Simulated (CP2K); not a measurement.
Settings test, CP2K on AlGaBi2

Simulated with CP2K 2026.2. This is a test of settings. The cell was built from a prototype and was relaxed with r2SCAN in plane waves (unnamed code). It may be hypothetical. All runs are without spin polarisation.

The symmetry is R3m (No. 160, trigonal); conventional cell a = 4.506 Å, c = 21.980 Å, 32.20 Å³ an atom. Around Al lie 4 Bi at 2.75–2.76 Å; around Ga lie 4 Bi at 2.75–2.76 Å; around Bi lie 1 Ga at 2.75 Å and 3 Al at 2.75 Å; around Bi lie 3 Ga at 2.76 Å and 1 Al at 2.76 Å.

The base run uses PBE in the SZV-MOLOPT-SR basis.

```
&GLOBAL
 PROJECT run
 RUN_TYPE ENERGY_FORCE
 PRINT_LEVEL LOW
&END GLOBAL
&FORCE_EVAL
 METHOD QS
 STRESS_TENSOR ANALYTICAL
 &DFT
  BASIS_SET_FILE_NAME BASIS_MOLOPT
  POTENTIAL_FILE_NAME GTH_POTENTIALS
  &QS
   EXTRAPOLATION USE_GUESS
  &END QS
  &MGRID
   CUTOFF 500
   REL_CUTOFF 50
  &END MGRID
  &XC
   &XC_FUNCTIONAL PBE
   &END XC_FUNCTIONAL
  &END XC
  &KPOINTS
   SCHEME MONKHORST-PACK 5 5 5
   SYMMETRY F
   FULL_GRID F
  &END KPOINTS
  &SCF
   ADDED_MOS 10
   EPS_SCF 1e-6
   MAX_SCF 80
   &DIAGONALIZATION
   &END DIAGONALIZATION
   &MIXING
    METHOD BROYDEN_MIXING
    ALPHA 0.3
   &END MIXING
   &SMEAR
    METHOD FERMI_DIRAC
    ELECTRONIC_TEMPERATURE [K] 232
   &END SMEAR
   &PRINT
    &ITERATION_INFO
    &END ITERATION_INFO
   &END PRINT
  &END SCF
  &PRINT
   &BAND_STRUCTURE
    FILE_NAME bands.bs
    ADDED_MOS 6
    &KPOINT_SET
     UNITS B_VECTOR
     SPECIAL_POINT 0.00000000 0.00000000 0.00000000
     NPOINTS 0
    &END KPOINT_SET
    &KPOINT_SET
     UNITS B_VECTOR
     SPECIAL_POINT -0.50000000 -0.50000000 -0.50000000
     NPOINTS 0
    &END KPOINT_SET
    &KPOINT_SET
     UNITS B_VECTOR
     SPECIAL_POINT -0.50000000 -0.18767847 -0.81232153
     NPOINTS 0
    &END KPOINT_SET
    &KPOINT_SET
     UNITS B_VECTOR
     SPECIAL_POINT -0.18767847 0.18767847 -0.50000000
     NPOINTS 0
    &END KPOINT_SET
    &KPOINT_SET
     UNITS B_VECTOR
     SPECIAL_POINT 0.00000000 0.00000000 -0.50000000
     NPOINTS 0
    &END KPOINT_SET
    &KPOINT_SET
     UNITS B_VECTOR
     SPECIAL_POINT 0.00000000 0.34383924 -0.34383924
     NPOINTS 0
    &END KPOINT_SET
    &KPOINT_SET
     UNITS B_VECTOR
     SPECIAL_POINT -0.34383924 0.00000000 -0.65616076
     NPOINTS 0
    &END KPOINT_SET
    &KPOINT_SET
     UNITS B_VECTOR
     SPECIAL_POINT -0.50000000 0.00000000 -0.50000000
     NPOINTS 0
    &END KPOINT_SET
    &KPOINT_SET
     UNITS B_VECTOR
     SPECIAL_POINT 0.00000000 0.03438392 -0.03438392
     NPOINTS 0
    &END KPOINT_SET
    &KPOINT_SET
     UNITS B_VECTOR
     SPECIAL_POINT -0.10000000 -0.10000000 -0.10000000
     NPOINTS 0
    &END KPOINT_SET
    &KPOINT_SET
     UNITS B_VECTOR
     SPECIAL_POINT -0.05000000 -0.05000000 -0.05000000
     NPOINTS 0
    &END KPOINT_SET
   &END BAND_STRUCTURE
  &END PRINT
 &END DFT
 &SUBSYS
  &CELL
   A 7.77471122 0.00000000 0.00000000
   B 6.46906829 4.31245753 0.00000000
   C 6.46906829 1.95858004 3.84203777
  &END CELL
  &COORD
   SCALED
   Al 1.00038349 0.00038349 0.00038349
   Ga 0.50004873 0.50004873 0.50004873
   Bi 0.37491399 0.37491399 0.37491399
   Bi 0.87465379 0.87465379 0.87465379
  &END COORD
  &KIND Al
   BASIS_SET SZV-MOLOPT-SR-GTH
   POTENTIAL GTH-PBE
  &END KIND
  &KIND Ga
   BASIS_SET SZV-MOLOPT-SR-GTH
   POTENTIAL GTH-PBE
  &END KIND
  &KIND Bi
   BASIS_SET SZV-MOLOPT-SR-GTH
   POTENTIAL GTH-PBE
  &END KIND
 &END SUBSYS
 &PRINT
  &STRESS_TENSOR
  &END STRESS_TENSOR
  &FORCES
  &END FORCES
 &END PRINT
&END FORCE_EVAL
```

Command: `cp2k.psmp -i run.inp`. It took 66 s on 2 threads of Intel(R) Xeon(R) Platinum 8259CL CPU @ 2.50GHz (Skylake/Cascade Lake), with other jobs on the host, peak memory 0.88 GiB.

It converged with a level spacing of 0.03 eV, too small to call a gap and a pressure of 2.43 GPa (positive in compression). Pressures on CP2K's grid carry noise of some tenths of a GPa.

Each further run moved one setting: CUTOFF (density grid cutoff in Ry); KPOINTS (Monkhorst-Pack mesh); REL_CUTOFF (grid cutoff relative to the Gaussians, in Ry); MAX_SCF (limit on SCF cycles). Changes are from the base run, which isn't itself converged in every setting; energies of another Hamiltonian, functional, basis or charge aren't compared, and those at a high electronic temperature are mostly its entropy term. CP2K's gap is over the listed points.

| setting | how it ended | gap change (eV) | energy change (meV/atom) | pressure change (GPa) | time (s) |
| --- | --- | --- | --- | --- | --- |
| CUTOFF = 280 | converged | -0.02 | -146.5 | 1.28 | 36 |
| CUTOFF = 120 | converged | -0.03 | -509.8 | 4.58 | 35 |
| KPOINTS = 4x4x4 | converged | 0.00 | 21.9 | 0.13 | 60 |
| REL_CUTOFF = 30 | converged | 0.00 | -1.5 | 0.07 | 58 |
| REL_CUTOFF = 80 | converged | 0.00 | 0.0 | 0.00 | 78 |
| MAX_SCF = 4 (poor on purpose) | not converged | – | – | – | 22 |

REL_CUTOFF = 80 changes nothing that matters here. With MAX_SCF = 4 the cycle ended unconverged.

The end of the log, shortened, for MAX_SCF = 4:

```
            4 scf_env_do_scf
            3 qs_energies
            2 qs_forces
            1 CP2K
--------------------------------------------------------------------------
MPI_ABORT was invoked on rank 0 in communicator MPI_COMM_WORLD
  Proc: [[35053,0],0]
  Errorcode: 1
NOTE: invoking MPI_ABORT causes Open MPI to kill all MPI processes.
You may or may not see output from other processes, depending on
exactly when Open MPI kills them.
--------------------------------------------------------------------------
```

Spin-orbit coupling is left out; in compounds of Pb, Bi, Tl or Hg it can lower a gap by up to about 1 eV, split its edges or invert the bands.
